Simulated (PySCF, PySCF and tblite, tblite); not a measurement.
# 2-ethyltetrahydrofuran (C₆H₁₂O): a scan of pseudorotation, part 3 of 4

PySCF and tblite. Atoms count from 0. Earlier steps stand in the parts before.

## (13) Shieldings, coordinate held at 324.1: PBE0/pcSseg-1

The job: settings as JSON, then the geometry in Å.

```
{"job": {"kind": "nmr", "xc": "PBE0", "basis": "pcSseg-1", "every": 2, "pop": false}, "charge": 0, "multiplicity": 1}
C      2.530466    -0.453241     0.220820
C      1.474899     0.643776     0.257020
C      0.184970     0.234612    -0.452440
C     -0.625262    -0.849003     0.267128
C     -2.049948    -0.520182    -0.169518
C     -2.004432     1.007324    -0.221579
O     -0.675782     1.366595    -0.555515
H      3.443552    -0.111194     0.701872
H      2.182009    -1.344069     0.738103
H      2.764419    -0.721555    -0.807138
H      1.852780     1.539912    -0.237745
H      1.242194     0.909872     1.290059
H      0.430921    -0.101851    -1.473243
H     -0.524802    -0.730424     1.347247
H     -0.314937    -1.852710    -0.013180
H     -2.808333    -0.888285     0.518039
H     -2.242163    -0.926888    -1.163426
H     -2.257100     1.437809     0.758126
H     -2.677711     1.432526    -0.971113
```

Output:

```text
coarse grid: 15048 points
cycle   1  E = -310.5427251049  dE =  7.881e-01  |g| = 6.050e-01  |ddm| = 3.674e+00
cycle   2  E = -310.4895908531  dE =  5.313e-02  |g| = 8.245e-01  |ddm| = 1.346e+00
cycle   3  E = -310.6187388953  dE = -1.291e-01  |g| = 9.544e-02  |ddm| = 8.735e-01
cycle   4  E = -310.6202686205  dE = -1.530e-03  |g| = 3.541e-02  |ddm| = 8.957e-02
cycle   5  E = -310.6205519687  dE = -2.833e-04  |g| = 5.215e-03  |ddm| = 3.393e-02
cycle   6  E = -310.6205573455  dE = -5.377e-06  |g| = 9.122e-04  |ddm| = 5.108e-03
final grid: 142920 points
cycle   7  E = -310.6746422993  dE = -4.361e-05  |g| = 1.330e-02  |ddm| = 3.213e-02
cycle   8  E = -310.6746066076  dE =  3.569e-05  |g| = 1.928e-02  |ddm| = 2.292e-02
cycle   9  E = -310.6746780896  dE = -7.148e-05  |g| = 1.535e-03  |ddm| = 1.441e-02
cycle  10  E = -310.6746785900  dE = -5.004e-07  |g| = 1.975e-04  |ddm| = 1.614e-03
cycle  11  E = -310.6746785978  dE = -7.838e-09  |g| = 5.026e-05  |ddm| = 2.203e-04
cycle  12  E = -310.6746785983  dE = -4.668e-10  |g| = 2.206e-05  |ddm| = 6.785e-05
converged SCF energy = -310.6746785983

GIAO shielding tensors (ppm)
atom      isotropic    diamagn.    paramagn.     s11        s22        s33       span
  0 C      174.354     247.555     -73.202    166.482    169.630    186.950     20.468
  1 C      152.489     246.893     -94.404    139.041    148.305    170.123     31.082
  2 C       99.870     246.485    -146.615     58.991     92.986    147.634     88.642
  3 C      150.683     250.152     -99.469    131.884    151.474    168.691     36.807
  4 C      155.667     251.124     -95.456    129.145    167.316    170.541     41.396
  5 C      114.882     242.955    -128.073     72.993    105.690    165.965     92.972
  6 O      266.828     398.953    -132.124    165.826    280.558    354.102    188.276
  7 H       30.562      27.717       2.845     25.928     27.591     38.166     12.237
  8 H       31.031      30.559       0.472     26.081     30.810     36.202     10.121
  9 H       30.900      29.781       1.119     26.729     28.833     37.140     10.411
 10 H       29.655      30.929      -1.274     24.459     29.475     35.032     10.573
 11 H       30.538      31.896      -1.358     26.702     30.223     34.690      7.988
 12 H       27.835      33.098      -5.263     24.224     27.258     32.022      7.798
 13 H       30.481      32.736      -2.256     25.619     30.219     35.604      9.984
 14 H       29.711      32.053      -2.342     25.060     28.954     35.118     10.059
 15 H       29.863      29.800       0.064     25.794     26.752     37.044     11.249
 16 H       29.711      30.809      -1.097     25.229     27.253     36.652     11.423
 17 H       27.687      29.493      -1.806     22.590     26.025     34.447     11.857
 18 H       27.472      28.137      -0.665     22.900     25.917     33.598     10.699
```

It took 22 s on 1 thread of Arm Neoverse V1, shared host; peak memory 0.85 GiB.

In short: HOMO -6.93 eV, LUMO 1.44 eV; dipole 1.68 D.

## (14) Couplings, coordinate held at 0: B3LYP/6-31G*+pcJ-1

The job: settings as JSON, then the geometry in Å.

```
{"job": {"kind": "j", "xc": "B3LYP", "basis": {"default": "6-31G*", "H": "pcJ-1"}, "nuclei": ["H"], "every": 4, "pop": false}, "charge": 0, "multiplicity": 1}
C      2.499814    -0.321471     0.305263
C      1.374913     0.702334     0.227725
C      0.188919     0.199437    -0.601775
C     -0.576062    -0.958244     0.068577
C     -2.042657    -0.567105    -0.110865
C     -1.941134     0.956689    -0.111386
O     -0.754728     1.247353    -0.816751
H      3.333120     0.077424     0.878393
H      2.161883    -1.237189     0.784532
H      2.856897    -0.568567    -0.692109
H      1.742499     1.618518    -0.237773
H      1.026523     0.957028     1.231223
H      0.555822    -0.095159    -1.594551
H     -0.328434    -0.999297     1.130201
H     -0.339524    -1.919147    -0.382568
H     -2.686853    -0.946339     0.679274
H     -2.415125    -0.913507    -1.075480
H     -1.880720     1.339667     0.919284
H     -2.764107     1.455033    -0.626552
```

Output:

```text
coarse grid: 15048 points
cycle   1  E = -311.0486406950  dE =  7.365e-01  |g| = 6.757e-01  |ddm| = 3.497e+00
cycle   2  E = -310.9579770452  dE =  9.066e-02  |g| = 9.653e-01  |ddm| = 1.616e+00
cycle   3  E = -311.1487736703  dE = -1.908e-01  |g| = 1.163e-01  |ddm| = 1.063e+00
cycle   4  E = -311.1512407675  dE = -2.467e-03  |g| = 4.218e-02  |ddm| = 1.248e-01
cycle   5  E = -311.1516535955  dE = -4.128e-04  |g| = 6.178e-03  |ddm| = 4.219e-02
cycle   6  E = -311.1516615839  dE = -7.988e-06  |g| = 1.299e-03  |ddm| = 6.859e-03
final grid: 142920 points
cycle   7  E = -311.0971476380  dE = -5.098e-05  |g| = 8.705e-03  |ddm| = 2.508e-02
cycle   8  E = -311.0971332105  dE =  1.443e-05  |g| = 1.187e-02  |ddm| = 1.740e-02
cycle   9  E = -311.0971662854  dE = -3.307e-05  |g| = 1.262e-03  |ddm| = 1.038e-02
cycle  10  E = -311.0971665882  dE = -3.028e-07  |g| = 2.849e-04  |ddm| = 1.410e-03
cycle  11  E = -311.0971666038  dE = -1.555e-08  |g| = 5.082e-05  |ddm| = 2.951e-04
cycle  12  E = -311.0971666043  dE = -4.936e-10  |g| = 2.233e-05  |ddm| = 6.618e-05
converged SCF energy = -311.0971666043

Indirect spin-spin couplings (Hz)
  i      j    bonds     total        FC       PSO       DSO        SD
  7 H    8 H    2    -14.000   -13.492     2.133    -2.640         -
  7 H    9 H    2    -14.112   -13.584     2.163    -2.691         -
  7 H   10 H    3      4.419     4.532     0.309    -0.422         -
  7 H   11 H    3      3.507     3.618     0.291    -0.402         -
  7 H   12 H    4     -0.806    -0.406     0.974    -1.373         -
  7 H   13 H    5     -0.181    -0.022     0.350    -0.508         -
  7 H   14 H    5      0.160     0.459     0.727    -1.025         -
  7 H   15 H    6     -0.264    -0.015     0.622    -0.871         -
  7 H   16 H    6     -0.298     0.001     0.751    -1.050         -
  7 H   17 H    6     -0.169    -0.003     0.407    -0.572         -
  8 H    9 H    2    -13.160   -12.685     2.048    -2.522         -
  8 H   10 H    3     15.708    16.608     1.873    -2.773         -
  8 H   11 H    3      4.103     4.190     0.263    -0.350         -
  8 H   12 H    4     -0.254    -0.186     0.205    -0.274         -
  8 H   13 H    5      0.508    -0.116    -1.477     2.101         -
  8 H   14 H    5      0.769     0.388    -0.901     1.282         -
  8 H   16 H    6     -0.170    -0.002     0.471    -0.640         -
  8 H   18 H    6     -0.310     0.013     0.759    -1.082         -
  9 H   10 H    3      3.834     3.931     0.329    -0.425         -
  9 H   11 H    3     14.540    15.439     1.860    -2.758         -
  9 H   12 H    4      0.281    -0.256    -1.162     1.699         -
  9 H   13 H    5     -0.202     0.016     0.486    -0.704         -
  9 H   15 H    6     -0.276    -0.010     0.673    -0.938         -
  9 H   16 H    6     -0.166    -0.002     0.417    -0.581         -
  9 H   17 H    6     -0.271     0.008     0.669    -0.949         -
  9 H   18 H    6     -0.252     0.055     0.726    -1.032         -
 10 H   11 H    2    -13.029   -12.800     1.661    -1.891         -
 10 H   12 H    3      3.378     3.348     0.148    -0.118         -
 10 H   13 H    4     -0.213     0.226     1.007    -1.447         -
 10 H   14 H    4     -0.778    -0.274     1.145    -1.649         -
 10 H   15 H    5      0.152     0.558     0.955    -1.361         -
 10 H   16 H    5     -0.373     0.006     0.911    -1.290         -
 10 H   18 H    5     -0.167     0.186     0.803    -1.155         -
 11 H   12 H    3     10.520    11.400     1.738    -2.618         -
 11 H   13 H    4      0.220    -0.446    -1.484     2.150         -
 11 H   14 H    4     -0.330     0.048     0.851    -1.229         -
 11 H   15 H    5     -0.154    -0.026     0.279    -0.407         -
 11 H   16 H    5     -0.246     0.143     0.929    -1.318         -
 11 H   17 H    5      0.423    -0.010    -1.121     1.554         -
 11 H   18 H    5     -0.380    -0.019     0.743    -1.103         -
 12 H   13 H    3      7.388     8.134     1.447    -2.193         -
 12 H   14 H    3      8.006     7.716    -0.421     0.711         -
 12 H   15 H    4     -1.308    -0.723     1.313    -1.898         -
 12 H   17 H    4     -0.466     0.262     1.529    -2.257         -
 12 H   18 H    4     -1.171    -0.640     1.127    -1.659         -
 13 H   14 H    2    -12.434   -12.159     1.703    -1.979         -
 13 H   15 H    3      8.334     8.201    -0.161     0.293         -
 13 H   16 H    3     12.108    12.947     1.696    -2.535         -
 13 H   18 H    4     -1.063    -0.442     1.275    -1.896         -
 14 H   15 H    3      0.036     0.441     0.852    -1.256         -
 14 H   16 H    3      9.009     8.890    -0.110     0.229         -
 14 H   17 H    4     -0.956    -0.362     1.315    -1.909         -
 14 H   18 H    4      0.313     0.883     1.302    -1.872         -
 15 H   16 H    2    -11.963   -11.580     1.920    -2.303         -
 15 H   17 H    3      4.651     4.559    -0.019     0.111         -
 15 H   18 H    3     -0.059     0.304     0.808    -1.171         -
 16 H   17 H    3     11.549    12.466     1.750    -2.666         -
 16 H   18 H    3      7.666     7.607    -0.017     0.076         -
 17 H   18 H    2     -8.506    -8.100     1.668    -2.074         -
```

Run time: 39 s. Hardware: 1 thread of Arm Neoverse V1, shared host; peak memory 0.98 GiB.

This run: HOMO -6.52 eV, LUMO 1.29 eV; dipole 1.49 D.

## (15) Couplings, coordinate held at 72: B3LYP/6-31G*+pcJ-1

The job: settings as JSON, then the geometry in Å.

```
{"job": {"kind": "j", "xc": "B3LYP", "basis": {"default": "6-31G*", "H": "pcJ-1"}, "nuclei": ["H"], "every": 4, "pop": false}, "charge": 0, "multiplicity": 1}
C      2.426598    -0.216792     0.469774
C      1.174426     0.633850     0.307036
C      0.230507     0.081602    -0.771693
C     -0.606824    -1.107684    -0.273941
C     -1.898325    -0.451251     0.236419
C     -1.802661     0.999366    -0.275145
O     -0.721462     1.047175    -1.180427
H      3.075651     0.209795     1.230585
H      2.174027    -1.232098     0.766977
H      2.979474    -0.263083    -0.465631
H      1.456738     1.647080     0.013903
H      0.643292     0.695668     1.258603
H      0.815549    -0.164166    -1.664018
H     -0.091489    -1.668139     0.502390
H     -0.822286    -1.781216    -1.102841
H     -1.959644    -0.473523     1.323536
H     -2.778404    -0.951781    -0.162351
H     -1.632845     1.696805     0.557014
H     -2.693076     1.320572    -0.819026
```

Output:

```text
coarse grid: 15048 points
cycle   1  E = -311.0465535589  dE =  7.354e-01  |g| = 6.730e-01  |ddm| = 3.502e+00
cycle   2  E = -310.9594605484  dE =  8.709e-02  |g| = 9.537e-01  |ddm| = 1.556e+00
cycle   3  E = -311.1459216481  dE = -1.865e-01  |g| = 1.132e-01  |ddm| = 1.016e+00
cycle   4  E = -311.1482084350  dE = -2.287e-03  |g| = 4.299e-02  |ddm| = 1.208e-01
cycle   5  E = -311.1486360747  dE = -4.276e-04  |g| = 6.339e-03  |ddm| = 4.301e-02
cycle   6  E = -311.1486444423  dE = -8.368e-06  |g| = 1.360e-03  |ddm| = 7.036e-03
final grid: 142920 points
cycle   7  E = -311.0944396418  dE = -5.948e-05  |g| = 8.521e-03  |ddm| = 3.548e-02
cycle   8  E = -311.0944271557  dE =  1.249e-05  |g| = 1.127e-02  |ddm| = 1.717e-02
cycle   9  E = -311.0944579591  dE = -3.080e-05  |g| = 1.160e-03  |ddm| = 1.004e-02
cycle  10  E = -311.0944582018  dE = -2.427e-07  |g| = 3.322e-04  |ddm| = 1.302e-03
cycle  11  E = -311.0944582225  dE = -2.067e-08  |g| = 5.140e-05  |ddm| = 3.197e-04
cycle  12  E = -311.0944582230  dE = -5.010e-10  |g| = 2.136e-05  |ddm| = 6.533e-05
converged SCF energy = -311.0944582230

Indirect spin-spin couplings (Hz)
  i      j    bonds     total        FC       PSO       DSO        SD
  7 H    8 H    2    -14.142   -13.637     2.129    -2.634         -
  7 H    9 H    2    -14.018   -13.489     2.164    -2.692         -
  7 H   10 H    3      4.175     4.287     0.300    -0.412         -
  7 H   11 H    3      3.665     3.747     0.228    -0.311         -
  7 H   12 H    4     -0.601    -0.194     0.993    -1.400         -
  7 H   13 H    5     -0.214    -0.054     0.344    -0.503         -
  7 H   14 H    5     -0.265     0.105     0.898    -1.267         -
  7 H   16 H    6     -0.316    -0.006     0.766    -1.077         -
  8 H    9 H    2    -13.231   -12.756     2.052    -2.527         -
  8 H   10 H    3     15.684    16.577     1.861    -2.754         -
  8 H   11 H    3      4.045     4.121     0.240    -0.316         -
  8 H   12 H    4     -0.156    -0.171     0.015    -0.001         -
  8 H   13 H    5      0.507    -0.324    -2.018     2.848         -
  8 H   16 H    6     -0.180     0.024     0.530    -0.734         -
  8 H   17 H    6     -0.172     0.009     0.429    -0.610         -
  8 H   18 H    6     -0.323     0.013     0.789    -1.125         -
  9 H   10 H    3      4.131     4.210     0.295    -0.375         -
  9 H   11 H    3     14.305    15.195     1.834    -2.724         -
  9 H   12 H    4      0.291    -0.273    -1.221     1.785         -
  9 H   15 H    6     -0.241     0.029     0.652    -0.923         -
  9 H   16 H    6     -0.253     0.041     0.737    -1.032         -
  9 H   17 H    6     -0.188     0.073     0.632    -0.892         -
  9 H   18 H    6     -0.151     0.176     0.775    -1.102         -
 10 H   11 H    2    -12.883   -12.677     1.601    -1.806         -
 10 H   12 H    3      1.931     1.996     0.338    -0.403         -
 10 H   13 H    4      0.231     0.722     1.091    -1.582         -
 10 H   14 H    4      0.785     1.318     1.268    -1.801         -
 10 H   16 H    5     -0.460    -0.005     1.087    -1.542         -
 10 H   17 H    5      0.180    -0.001    -0.449     0.629         -
 10 H   18 H    5     -0.221     0.157     0.823    -1.201         -
 11 H   12 H    3     11.175    12.051     1.698    -2.574         -
 11 H   13 H    4      0.197    -0.194    -0.905     1.296         -
 11 H   14 H    4     -0.425     0.063     1.121    -1.609         -
 11 H   15 H    5      0.553     0.093    -1.162     1.622         -
 11 H   16 H    5     -0.363    -0.024     0.781    -1.121         -
 11 H   17 H    5      0.776     0.167    -1.498     2.107         -
 11 H   18 H    5     -0.292     0.099     0.809    -1.200         -
 12 H   13 H    3      0.283     0.653     0.803    -1.173         -
 12 H   14 H    3      8.289     8.038    -0.389     0.640         -
 12 H   15 H    4     -1.196    -0.558     1.370    -2.009         -
 12 H   16 H    4     -0.491    -0.020     1.022    -1.493         -
 12 H   17 H    4     -1.341    -0.625     1.461    -2.178         -
 12 H   18 H    4     -1.146    -0.548     1.315    -1.913         -
 13 H   14 H    2    -12.519   -12.234     1.752    -2.037         -
 13 H   15 H    3     11.712    11.497    -0.330     0.545         -
 13 H   16 H    3      1.965     2.513     1.119    -1.667         -
 13 H   17 H    4     -0.770    -0.417     0.718    -1.072         -
 13 H   18 H    4     -1.188    -0.562     1.407    -2.032         -
 14 H   15 H    3      7.516     8.260     1.507    -2.250         -
 14 H   16 H    3     13.956    13.722    -0.339     0.572         -
 14 H   17 H    4     -0.984    -0.340     1.445    -2.088         -
 14 H   18 H    4     -0.562    -0.214     0.667    -1.015         -
 15 H   16 H    2    -12.871   -12.533     1.878    -2.215         -
 15 H   17 H    3     10.837    10.572    -0.426     0.691         -
 15 H   18 H    3      3.059     3.661     1.196    -1.797         -
 16 H   17 H    3      7.096     7.828     1.428    -2.159         -
 16 H   18 H    3     11.035    10.847    -0.246     0.434         -
 17 H   18 H    2     -9.063    -8.681     1.645    -2.028         -
```

It took 39 s on 1 thread of Arm Neoverse V1, shared host; peak memory 0.98 GiB.

This run: HOMO -6.58 eV, LUMO 1.16 eV; dipole 1.46 D.

## (16) Couplings, coordinate held at 144: B3LYP/6-31G*+pcJ-1

The job: settings as JSON, then the geometry in Å.

```
{"job": {"kind": "j", "xc": "B3LYP", "basis": {"default": "6-31G*", "H": "pcJ-1"}, "nuclei": ["H"], "every": 4, "pop": false}, "charge": 0, "multiplicity": 1}
C      2.453842    -0.344699     0.449915
C      1.252513     0.590173     0.412767
C      0.239454     0.210186    -0.676514
C     -0.617807    -1.007458    -0.310945
C     -1.820700    -0.361836     0.372172
C     -1.967749     0.931200    -0.428168
O     -0.673433     1.284803    -0.881670
H      3.159236    -0.019052     1.210428
H      2.152018    -1.363980     0.680106
H      2.963159    -0.348485    -0.511248
H      1.587366     1.607435     0.202015
H      0.753685     0.599222     1.383726
H      0.781891     0.057053    -1.618933
H     -0.089055    -1.706682     0.331402
H     -0.933032    -1.529709    -1.215124
H     -1.592570    -0.141796     1.415343
H     -2.717365    -0.975542     0.330858
H     -2.368864     1.759490     0.162749
H     -2.619198     0.774217    -1.299747
```

Output:

```text
coarse grid: 15048 points
cycle   1  E = -311.0476572347  dE =  7.405e-01  |g| = 6.780e-01  |ddm| = 3.498e+00
cycle   2  E = -310.9568511605  dE =  9.081e-02  |g| = 9.673e-01  |ddm| = 1.600e+00
cycle   3  E = -311.1485294427  dE = -1.917e-01  |g| = 1.142e-01  |ddm| = 1.045e+00
cycle   4  E = -311.1508797636  dE = -2.350e-03  |g| = 4.286e-02  |ddm| = 1.241e-01
cycle   5  E = -311.1513041992  dE = -4.244e-04  |g| = 6.438e-03  |ddm| = 4.436e-02
cycle   6  E = -311.1513128745  dE = -8.675e-06  |g| = 1.401e-03  |ddm| = 7.418e-03
final grid: 142920 points
cycle   7  E = -311.0963526772  dE = -4.961e-05  |g| = 8.846e-03  |ddm| = 2.582e-02
cycle   8  E = -311.0963371984  dE =  1.548e-05  |g| = 1.216e-02  |ddm| = 1.794e-02
cycle   9  E = -311.0963718719  dE = -3.467e-05  |g| = 1.248e-03  |ddm| = 1.079e-02
cycle  10  E = -311.0963721675  dE = -2.956e-07  |g| = 2.734e-04  |ddm| = 1.368e-03
cycle  11  E = -311.0963721818  dE = -1.426e-08  |g| = 4.976e-05  |ddm| = 2.776e-04
cycle  12  E = -311.0963721822  dE = -4.623e-10  |g| = 2.206e-05  |ddm| = 6.221e-05
converged SCF energy = -311.0963721822

Indirect spin-spin couplings (Hz)
  i      j    bonds     total        FC       PSO       DSO        SD
  7 H    8 H    2    -14.131   -13.631     2.131    -2.631         -
  7 H    9 H    2    -14.111   -13.584     2.166    -2.693         -
  7 H   10 H    3      4.481     4.584     0.292    -0.394         -
  7 H   11 H    3      3.366     3.467     0.261    -0.362         -
  7 H   12 H    4     -0.694    -0.292     0.979    -1.381         -
  7 H   13 H    5     -0.211    -0.037     0.386    -0.559         -
  7 H   14 H    5     -0.285     0.092     0.909    -1.286         -
  7 H   16 H    6     -0.321    -0.032     0.709    -0.998         -
  7 H   17 H    6     -0.165     0.062     0.550    -0.777         -
  7 H   18 H    6     -0.296     0.027     0.793    -1.116         -
  8 H    9 H    2    -13.165   -12.692     2.054    -2.527         -
  8 H   10 H    3     15.690    16.585     1.865    -2.760         -
  8 H   11 H    3      4.187     4.267     0.242    -0.322         -
  8 H   12 H    4     -0.186    -0.166     0.093    -0.114         -
  8 H   13 H    5      0.516    -0.334    -2.078     2.929         -
  8 H   16 H    6     -0.177    -0.014     0.417    -0.581         -
  8 H   17 H    6     -0.239     0.031     0.633    -0.903         -
  8 H   18 H    6     -0.291    -0.018     0.673    -0.946         -
  9 H   10 H    3      3.808     3.898     0.319    -0.408         -
  9 H   11 H    3     14.413    15.308     1.841    -2.736         -
  9 H   12 H    4      0.281    -0.280    -1.222     1.783         -
  9 H   15 H    6     -0.207     0.052     0.625    -0.884         -
  9 H   16 H    6     -0.266     0.032     0.742    -1.041         -
  9 H   17 H    6     -0.301     0.000     0.714    -1.015         -
  9 H   18 H    6     -0.273    -0.012     0.635    -0.896         -
 10 H   11 H    2    -13.455   -13.246     1.619    -1.829         -
 10 H   12 H    3      2.620     2.647     0.276    -0.304         -
 10 H   14 H    4      0.623     1.154     1.252    -1.782         -
 10 H   15 H    5     -0.207    -0.045     0.358    -0.519         -
 10 H   16 H    5     -0.322     0.139     1.074    -1.534         -
 10 H   17 H    5     -0.178    -0.032     0.268    -0.414         -
 10 H   18 H    5     -0.351     0.071     0.991    -1.414         -
 11 H   12 H    3     10.916    11.791     1.714    -2.589         -
 11 H   14 H    4     -0.745    -0.245     1.139    -1.639         -
 11 H   15 H    5      0.740    -0.034    -1.891     2.666         -
 11 H   16 H    5     -0.327    -0.062     0.617    -0.882         -
 11 H   18 H    5     -0.449    -0.012     0.961    -1.398         -
 12 H   13 H    3      0.168     0.512     0.759    -1.103         -
 12 H   14 H    3      8.960     8.723    -0.397     0.634         -
 12 H   15 H    4     -1.108    -0.462     1.339    -1.985         -
 12 H   16 H    4     -0.734    -0.202     1.223    -1.755         -
 12 H   17 H    4     -1.086    -0.385     1.544    -2.245         -
 12 H   18 H    4     -0.745    -0.411     0.634    -0.968         -
 13 H   14 H    2    -12.567   -12.281     1.750    -2.036         -
 13 H   15 H    3      7.812     7.693    -0.144     0.263         -
 13 H   16 H    3      0.168     0.516     0.744    -1.093         -
 13 H   17 H    4     -0.236     0.318     1.275    -1.828         -
 13 H   18 H    4     -1.166    -0.587     1.287    -1.866         -
 14 H   15 H    3     12.965    13.826     1.758    -2.619         -
 14 H   16 H    3      8.091     8.012    -0.030     0.108         -
 14 H   17 H    4     -1.053    -0.410     1.338    -1.981         -
 15 H   16 H    2    -12.430   -12.088     1.865    -2.208         -
 15 H   17 H    3      9.273     9.152    -0.177     0.298         -
 15 H   18 H    3     11.344    12.223     1.679    -2.559         -
 16 H   17 H    3      0.136     0.549     0.890    -1.303         -
 16 H   18 H    3      6.455     6.316    -0.106     0.245         -
 17 H   18 H    2     -8.377    -7.974     1.684    -2.087         -
```

Run time: 39 s. Hardware: 1 thread of Arm Neoverse V1, shared host; peak memory 1 GiB.

In short: HOMO -6.46 eV, LUMO 1.22 eV; dipole 1.56 D.

(Continued in part 4 of 4.)
